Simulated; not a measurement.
# WAu (F-43m): a series of runs, part 2 of 2

### 4 Relaxation of cell and atoms, PBE, target pressure 5 GPa, at which the enthalpy is minimised

The input, input.yaml:

```yaml
crystal:
  lattice:
    - [0.0, 2.74797926, 2.74797926]
    - [2.74797926, 0.0, 2.74797926]
    - [2.74797926, 2.74797926, 0.0]
  atoms:
    - { symbol: W, position: [0.0, 0.0, 0.0] }
    - { symbol: Au, position: [0.75, 0.75, 0.75] }
hamiltonian:
  xc: pbe
  pseudopotentials: { kind: paw }
kpoints:
  mp_grid: { grid: [8, 8, 8] }
scf:
  occupations: { method: fermi_dirac, width: 0.05 }
output:
  forces: true
  stress: true
  eigenvalues: true
  write_density: true
  write_potential: true
  elf: true
  volumetric_format: npy
relax:
  f_tol: 0.01
  max_steps: 40
  cell: { stress_tol: 0.05, p_target: 5.0 }
```

Potentials or basis: built-in PAW.

Launch:

```sh
> dft run input.yaml --threads 2 --pin off --max-ram 5632MiB --backend cpu --events-out ev --progress --plain --runs-dir out
```

The log of the run:

```text
Warning: RAYON_NUM_THREADS=2 ignored (pool sized by the plan → 2); use --threads N
Engine: dft, x86_64-unknown-linux-gnu
Pseudopotentials: kind: paw
Pseudopotential: W, paw, valence charge 14, recommended cutoff 420 eV (normal), W.paw
Pseudopotential: Au, paw, valence charge 19, recommended cutoff 420 eV (normal), Au.paw
Functional definition: PBE
  parameter kappa = 0.804
  parameter beta = 0.06672455060314922
  exchange = pbe_x(kappa = kappa, mu = beta*pi^2/3)
  correlation = pbe_c(beta = beta)
Crystal: 2 atoms, lattice volume = 41.502 Å³
Basis set: ecut = 420 eV, 869 PW (Γ), exchange–correlation on 54×54×54 points (8 copies of the dense FFT grid, shifted against one another)
Bands: 21, of which v1, the nominal top of the filled ones, is band 17 counted from 1 (16 counted from 0)
Symmetry: 24 space group operations
Space group: F-43m (ITA 216), of the structure as read, at distance tolerance 3.5e-5 Å
k-points: 29 of 512 (time reversal used)
Non-local potential: W, projectors of the file, l = 0: 3, l = 1: 2, l = 2: 2, l = 3: 1
Non-local potential: Au, projectors of the file, l = 0: 3, l = 1: 2, l = 2: 2, l = 3: 1
PAW form: soft (Blöchl's): semilocal exchange-correlation on the pseudo side does not see the compensation charge
PAW one-centre angular grid: W, 590 points (default); XC on 64 Gauss nodes
PAW one-centre angular grid: Au, 590 points (default); XC on 64 Gauss nodes
Initial density: superposition of atomic densities (neutral atoms: chi_scale 0, normalization atom), corrected by the library's trained network
Initial wavefunctions: pseudopotential atomic-orbital guess
Functional: x = pbe(κ = 0.804, μ = 0.2195149727645171), c = pbe(β = 0.06672455060314922)
SCF iter   1: F=—  HF=-23529.653211 eV  |F-HF|=—  |Δ(HF+E_count)|=         —  Δρ=1.02e-2  dr2=6.38e-2  ethr=1.77e-3  ⟨swp⟩=5.9  Hψ=2706  notcnv=0
preconditioner: auto → Kerker (q_TF=auto, 2.626 Å⁻¹)  [metal: Δε(μ)=0.091 eV  Ē_g=8.031 eV  σ=0.050 eV  W_gap=0.42  n_scr=14 (ndim 8)  ℏωp=23.8 eV  f_vac=0.000  D(μ)=1.85/eV (n_scr^D=14)]
SCF iter   2: F=—  HF=-23529.641692 eV  |F-HF|=—  |Δ(HF+E_count)|=   1.15e-2  Δρ=3.50e-3  dr2=5.12e-3  ethr=1.93e-4  ⟨swp⟩=2.0  Hψ=965  notcnv=0  defer=1
SCF iter   3: F=—  HF=-23529.641003 eV  |F-HF|=—  |Δ(HF+E_count)|=   6.89e-4  Δρ=1.43e-3  dr2=9.58e-4  ethr=1.55e-5  ⟨swp⟩=2.0  Hψ=688  notcnv=0  defer=1
SCF iter   4: F=—  HF=-23529.640933 eV  |F-HF|=—  |Δ(HF+E_count)|=   6.98e-5  Δρ=3.92e-4  dr2=1.07e-4  ethr=2.90e-6  ⟨swp⟩=2.6  Hψ=996  notcnv=0  defer=1
SCF iter   5: F=—  HF=-23529.640926 eV  |F-HF|=—  |Δ(HF+E_count)|=   6.36e-6  Δρ=1.14e-4  dr2=7.12e-6  ethr=3.24e-7  ⟨swp⟩=2.2  Hψ=775  notcnv=0  defer=1
SCF iter   6: F=—  HF=-23529.640929 eV  |F-HF|=—  |Δ(HF+E_count)|=   2.16e-6  Δρ=2.96e-5  dr2=4.02e-7  ethr=2.16e-8  ⟨swp⟩=2.3  Hψ=875  notcnv=0  defer=1
SCF iter   7: F=-23529.640929 eV  HF=-23529.640929 eV  |F-HF|=1.79e-9  |Δ(HF+E_count)|=   1.76e-7  Δρ=5.54e-6  dr2=1.83e-8  ethr=3.03e-10  ⟨swp⟩=9.9  Hψ=4138  notcnv=0
SCF 1 converged in 7 iterations: F = -23529.640929 eV  dr2 = 1.83e-8
relax step   1: F+E_penalty+E_count = -23529.64092881 eV  Δ(F+E_penalty+E_count) = +0.000e0 eV  max|allowed force component| = 1.342e-16 eV/Å  Δτ_max = 0.0000 Å  P = +32.723 GPa  Ω = 41.502 Å³  (7 SCF iters, dr2 threshold 1.00e-7 eV, accepted)
Crystal: 2 atoms, lattice volume = 47.873 Å³
Basis set: ecut = 420 eV, 941 PW (Γ), exchange–correlation on 54×54×54 points (8 copies of the dense FFT grid, shifted against one another)
[... 32 lines left out ...]
Basis set: ecut = 420 eV, 941 PW (Γ), exchange–correlation on 60×60×60 points (8 copies of the dense FFT grid, shifted against one another)
Initial wavefunctions: pseudopotential atomic-orbital guess (no wavefunctions were taken with the density)
iter 1 solved again at ethr=2.38e-7 eV; its pass at ethr=3.10e-3 eV (dr2=7.87e-5 eV) is discarded
SCF iter   1: F=—  HF=-23530.281560 eV  |F-HF|=—  |Δ(HF+E_count)|=         —  Δρ=9.62e-4  dr2=1.41e-5  ethr=2.38e-7  ⟨swp⟩=3.0  Hψ=4211  notcnv=0
preconditioner: auto → Kerker (q_TF=auto, 2.568 Å⁻¹)  [metal: Δε(μ)=0.077 eV  Ē_g=7.116 eV  σ=0.050 eV  W_gap=0.37  n_scr=14 (ndim 8)  ℏωp=22.2 eV  f_vac=0.002  D(μ)=2.18/eV (n_scr^D=14)]
SCF iter   2: F=—  HF=-23530.284212 eV  |F-HF|=—  |Δ(HF+E_count)|=   2.65e-3  Δρ=4.89e-4  dr2=3.75e-6  ethr=4.26e-8  ⟨swp⟩=2.0  Hψ=838  notcnv=0
SCF iter   3: F=—  HF=-23530.285114 eV  |F-HF|=—  |Δ(HF+E_count)|=   9.02e-4  Δρ=3.58e-5  dr2=2.71e-7  ethr=1.14e-8  ⟨swp⟩=2.1  Hψ=864  notcnv=0
SCF iter   4: F=—  HF=-23530.285110 eV  |F-HF|=—  |Δ(HF+E_count)|=   3.66e-6  Δρ=7.61e-6  dr2=1.16e-8  ethr=8.21e-10  ⟨swp⟩=2.4  Hψ=992  notcnv=0
SCF iter   5: F=—  HF=-23530.285110 eV  |F-HF|=—  |Δ(HF+E_count)|=   8.61e-8  Δρ=2.11e-6  dr2=4.29e-9  ethr=3.53e-11  ⟨swp⟩=2.2  Hψ=1065  notcnv=0
SCF iter   6: F=—  HF=-23530.285110 eV  |F-HF|=—  |Δ(HF+E_count)|=  9.24e-10  Δρ=1.25e-6  dr2=1.62e-9  ethr=1.30e-11  ⟨swp⟩=1.0  Hψ=609  notcnv=0
SCF iter   7: F=-23530.285110 eV  HF=-23530.285110 eV  |F-HF|=2.91e-11  |Δ(HF+E_count)|=  8.73e-11  Δρ=2.40e-7  dr2=1.76e-11  ethr=1.00e-12  ⟨swp⟩=5.1  Hψ=3073  notcnv=0
SCF 5 converged in 7 iterations: F = -23530.285110 eV  dr2 = 1.76e-11
relax step   5: F+E_penalty+E_count = -23530.28511029 eV  Δ(F+E_penalty+E_count) = -2.096e-3 eV  max|allowed force component| = 1.619e-16 eV/Å  Δτ_max = 0.0000 Å  P = +5.004 GPa  Ω = 47.496 Å³  stress off target by 4.20e-3 GPa  SCF on the basis re-selected at this cell (its energy is not comparable with the rows above)  (7 SCF iters)
basis re-selected at this cell: Δ(F+E_penalty+E_count) = -2.096e-3 eV, ΔP = +0.001 GPa vs the last step (what re-selecting the basis moved, of the pressure what is left beyond the Pulay correction that the steps carried, after the strain that the cell walked since its last selection, with what the two solves' SCF thresholds leave and, on support functions, any second-order correction that the steps lacked; it is no measure of the basis error at this ecutwfc). The dense FFT grid was sized anew with the basis: this SCF ran on 30×30×30 points, the steps before it on 27×27×27, so part of this shift can come from that change (see relax.cell in the input reference). This SCF's stress stands 4.20e-3 GPa from its target on what of the cell is left free (relax.cell.stress_tol is 5.00e-2 GPa) and its largest allowed force component is 1.62e-16 eV/Å (relax.f_tol is 1.00e-2 eV/Å): within both
SCF converged after 7 iterations
Free energy (F): -23530.285110 eV
Harris-Foulkes:  -23530.285110 eV  (|F-HF|=2.91e-11)
Internal energy: -23530.266540 eV  (E = F + TS)
E sigma→0 (E₀):  -23530.275825 eV
Entropy (-TS):   -0.018570 eV (-9.285 meV/atom)
Fermi energy:    13.741395 eV
--- Per-component energies (eV) ---
  E_band       = -564.741844
  E_kinetic    = 1049.854927
  E_local      = -3627.035337  (includes V_loc(G=0)·N_el)
  E_nonlocal   = 71.301327
  E_hartree    = 1467.603999
  E_xc         = -492.802911
  E_vxc        = -511.226366  (∫ρ·V_xc dr)
  E_paw        = -18266.474497  (= ΣΔE_a)
  E_vpaw       = -482.845561  (= ΣTr[D̂ρ^β])
  E_aug_tail   = 0.001319  (compensation charges beyond the density's cutoff)
  E_ewald      = -3732.715368
  E_smearing   = -0.018570  (= −TS)
  E_closure    = 0.000000  (closes the sum)
  Σ components = -23530.285110   (vs F -23530.285110, Δ=0.00e0)
--- Forces (eV/Å), atoms counted from 1 ---
  atom   1  W      0.00000000     0.00000000     0.00000000
  atom   2  Au    -0.00000000    -0.00000000    -0.00000000
  max |Σ_I F_I| component: 1.48e-16 eV/Å
--- Stress (GPa, compression-positive) ---
        5.004196      -0.000000      -0.000000
       -0.000000       5.004196       0.000000
       -0.000000       0.000000       5.004196
  P = ⅓ Tr σ = 5.0042 GPa (50.042 kbar)
--- Band table (eV; the first three rows and the last of 29) ---
  k-point 0: bands = ["-93.3766", "-60.4468", "-44.7545", "-44.7545", "-44.7545", "-24.6979", "-24.6979", "-24.6979", "6.0201", "7.8349", "7.8349", "7.9746", "7.9746", "7.9746", "12.9801", "12.9801", "12.9801", "15.3823", "15.3823", "22.2915", "24.9578"]
  k-point 1: bands = ["-93.3766", "-60.4470", "-44.7546", "-44.7546", "-44.7542", "-24.7003", "-24.6976", "-24.6976", "6.2610", "7.7357", "7.7357", "7.9496", "8.1004", "8.1004", "12.7275", "13.0393", "13.0393", "15.3335", "15.3335", "22.1927", "22.9938"]
  k-point 2: bands = ["-93.3766", "-60.4473", "-44.7549", "-44.7549", "-44.7534", "-24.7059", "-24.6968", "-24.6968", "6.8645", "7.6923", "7.6923", "7.9536", "8.1934", "8.1934", "12.2176", "13.2041", "13.2041", "15.2409", "15.2409", "19.4521", "22.7189"]
  k-point 28: bands = ["-93.3766", "-60.4480", "-44.7570", "-44.7565", "-44.7494", "-24.7151", "-24.6999", "-24.6937", "7.3658", "7.4227", "7.7193", "8.3729", "8.3803", "9.6213", "12.2193", "12.6191", "14.7673", "15.4139", "15.7561", "16.1259", "16.4006"]
--- Relaxed structure (4 steps of the walk, 4 accepted, 1 SCFs on fresh bases) ---
  F+E_penalty+E_count = -23530.28511029 eV   max|allowed force component| = 1.619e-16 eV/Å   (the final SCF, on the basis selected at the relaxed cell)
  cell:  # Å, volume = 47.4956 Å³
    - [9.273577099869973e-33, 2.87436034865523, 2.87436034865523]
    - [2.87436034865523, 5.655862956514105e-33, 2.87436034865523]
    - [2.87436034865523, 2.87436034865523, 3.439376122204524e-33]
  atoms:
    - { symbol: W, position: [-1.6207229294719935e-33, 2.6574015600351603e-34, 1.2002110342576386e-33] }
    - { symbol: Au, position: [0.7499999999999998, 0.7499999999999998, 0.7499999999999998] }
```

Run time: 6.9 s. Hardware: 2 threads of Intel Xeon 6975P-C (Granite Rapids), shared host; peak memory 0.39 GiB.

Results:

| Property | Result |
| --- | --- |
| Free energy | -23530.2851 eV |
| Relaxed volume | 23.75 Å³/atom |
| Relaxed cell | a = 4.065 Å, b = 4.065 Å, c = 4.065 Å, α = 60.00°, β = 60.00°, γ = 60.00° |
| Space group after relaxing (to 0.05 Å) | F-43m (No. 216) |
| Energy change on relaxing (the enthalpy is what falls) | -322.1 meV/atom |
| Ionic steps | 5 |
| Pressure after relaxing | 5.0 GPa |
| Band gap on the k mesh | none (metal or under the smearing width) |

Step by step:
```csv
step,energy change (eV),largest force (eV/Å),volume (Å³)
1,0.0000,0.0000,41.50
2,-0.6523,0.0000,47.87
3,-0.6446,0.0000,47.58
4,-0.6421,0.0000,47.50
5,-0.6442,0.0000,47.50
```

Final structure:
```
W Au
1.0
     0.00000    2.87436    2.87436
     2.87436    0.00000    2.87436
     2.87436    2.87436    0.00000
W Au
1 1
Direct
  0.00000 0.00000 0.00000
  0.75000 0.75000 0.75000
```

Caveat: the plane-wave basis is chosen anew once the cell has moved, so the energies of steps on either side of that aren't comparable. Spin-orbit coupling is left out, which matters for the levels of Au, W.

### 5 Relaxation of cell and atoms, PBE, target pressure 10 GPa, at which the enthalpy is minimised

Changes to input.yaml since step 4:

```diff
@@ -19,6 +19,2 @@
   eigenvalues: true
-  write_density: true
-  write_potential: true
-  elf: true
-  volumetric_format: npy
 relax:
@@ -26,2 +22,2 @@
   max_steps: 40
-  cell: { stress_tol: 0.05, p_target: 5.0 }
+  cell: { stress_tol: 0.05, p_target: 10.0 }
```

Potentials or basis: built-in PAW.

Launch:

```sh
> dft run input.yaml --threads 2 --pin off --max-ram 5632MiB --backend cpu --events-out ev --progress --plain --runs-dir out
```

The log of the run:

```text
Warning: RAYON_NUM_THREADS=2 ignored (pool sized by the plan → 2); use --threads N
[... 9 set-up lines as earlier in the session ...]
Crystal: 2 atoms, lattice volume = 41.502 Å³
Basis set: ecut = 420 eV, 869 PW (Γ), exchange–correlation on 54×54×54 points (8 copies of the dense FFT grid, shifted against one another)
Bands: 21, of which v1, the nominal top of the filled ones, is band 17 counted from 1 (16 counted from 0)
[... 2 set-up lines as earlier in the session ...]
k-points: 29 of 512 (time reversal used)
[... 6 set-up lines as earlier in the session ...]
[... 78 lines left out ...]
  E_paw        = -18266.600943  (= ΣΔE_a)
  E_vpaw       = -482.991033  (= ΣTr[D̂ρ^β])
  E_aug_tail   = 0.001330  (compensation charges beyond the density's cutoff)
  E_ewald      = -3771.144565
  E_smearing   = -0.017945  (= −TS)
  E_closure    = 0.000000  (closes the sum)
  Σ components = -23530.218609   (vs F -23530.218609, Δ=0.00e0)
--- Forces (eV/Å), atoms counted from 1 ---
  atom   1  W      0.00000000     0.00000000     0.00000000
  atom   2  Au    -0.00000000    -0.00000000    -0.00000000
  max |Σ_I F_I| component: 8.33e-17 eV/Å
--- Stress (GPa, compression-positive) ---
        9.964433      -0.000000      -0.000000
       -0.000000       9.964433       0.000000
       -0.000000       0.000000       9.964433
  P = ⅓ Tr σ = 9.9644 GPa (99.644 kbar)
--- Band table (eV; the first three rows and the last of 29) ---
  k-point 0: bands = ["-92.9015", "-59.8123", "-44.2857", "-44.2857", "-44.2857", "-24.0822", "-24.0822", "-24.0822", "6.4299", "8.2504", "8.2504", "8.4291", "8.4291", "8.4291", "13.5410", "13.5410", "13.5410", "16.0681", "16.0681", "23.0247", "25.6855"]
  k-point 1: bands = ["-92.9015", "-59.8125", "-44.2859", "-44.2859", "-44.2853", "-24.0849", "-24.0818", "-24.0818", "6.6791", "8.1534", "8.1534", "8.4013", "8.5536", "8.5536", "13.2735", "13.6017", "13.6017", "16.0157", "16.0157", "23.0058", "23.7314"]
  k-point 2: bands = ["-92.9015", "-59.8128", "-44.2863", "-44.2863", "-44.2844", "-24.0912", "-24.0807", "-24.0807", "7.3020", "8.1094", "8.1094", "8.4013", "8.6477", "8.6477", "12.7368", "13.7733", "13.7733", "15.9151", "15.9151", "20.2501", "23.3881"]
  k-point 28: bands = ["-92.9015", "-59.8138", "-44.2888", "-44.2882", "-44.2795", "-24.1019", "-24.0839", "-24.0767", "7.7628", "7.8172", "8.1713", "8.8198", "8.8468", "10.1498", "12.7412", "13.1718", "15.3910", "16.0956", "16.4486", "16.7779", "17.0811"]
--- Relaxed structure (4 steps of the walk, 4 accepted, 1 SCFs on fresh bases) ---
  F+E_penalty+E_count = -23530.21860873 eV   max|allowed force component| = 8.789e-17 eV/Å   (the final SCF, on the basis selected at the relaxed cell)
  cell:  # Å, volume = 46.0584 Å³
    - [-4.873509044323787e-33, 2.845069676644762, 2.845069676644762]
    - [2.845069676644762, 4.3719361922438145e-33, 2.845069676644762]
    - [2.845069676644762, 2.845069676644762, 7.4148366076428684e-34]
  atoms:
    - { symbol: W, position: [-1.168088597817652e-35, -5.840442989088266e-35, -3.3874569336711945e-34] }
    - { symbol: Au, position: [0.7499999999999998, 0.7499999999999998, 0.7499999999999998] }
```

Run time: 6.4 s. Hardware: 2 threads of Intel Xeon 6975P-C (Granite Rapids), shared host; peak memory 0.37 GiB.

Results:

```
Free energy                                            : -23530.2186 eV
Relaxed volume                                         : 23.03 Å³/atom
Relaxed cell                                           : a = 4.024 Å, b = 4.024 Å, c = 4.024 Å, α = 60.00°, β = 60.00°, γ = 60.00°
Space group after relaxing (to 0.05 Å)                 : F-43m (No. 216)
Energy change on relaxing (the enthalpy is what falls) : -288.8 meV/atom
Ionic steps                                            : 5
Pressure after relaxing                                : 10.0 GPa
Band gap on the k mesh                                 : none (metal or under the smearing width)
```

The path:
```tsv
step	energy change (eV)	largest force (eV/Å)	volume (Å³)
1	0.0000	0.0000	41.50
2	-0.6523	0.0000	47.87
3	-0.5934	0.0000	46.35
4	-0.5761	0.0000	46.06
5	-0.5777	0.0000	46.06
```

Final structure:
```yaml
crystal:
  lattice:
    - [0.00000, 2.84507, 2.84507]
    - [2.84507, 0.00000, 2.84507]
    - [2.84507, 2.84507, 0.00000]
  atoms:
    - { symbol: W, position: [0.00000, 0.00000, 0.00000] }
    - { symbol: Au, position: [0.75000, 0.75000, 0.75000] }
```

Caveat: the plane-wave basis is chosen anew once the cell has moved, so the energies of steps on either side of that aren't comparable. The run has no spin-orbit coupling, so splittings on Au, W are missing.

### 6 Overview

| cell | target pressure (GPa) | gap on the mesh (eV) | pressure (GPa) |
| --- | --- | --- | --- |
| relaxed | - | none | 0.0 |
| relaxed to 2 GPa | 2 | none | 2.0 |
| relaxed to 5 GPa | 5 | none | 5.0 |
| relaxed to 10 GPa | 10 | none | 10.0 |

Alike in all rows: task relaxation of cell and atoms; level PBE; potentials or basis built-in PAW; no spin polarisation; k mesh 8 × 8 × 8; cutoff (eV) 420; smearing fermi-dirac 0.05 eV.

Caveats: the plane-wave basis is chosen anew once the cell has moved, so the energies of steps on either side of that aren't comparable; the volume moved by over 15 % (some runs).

Absolute energies hang on the potentials; compare differences alone.
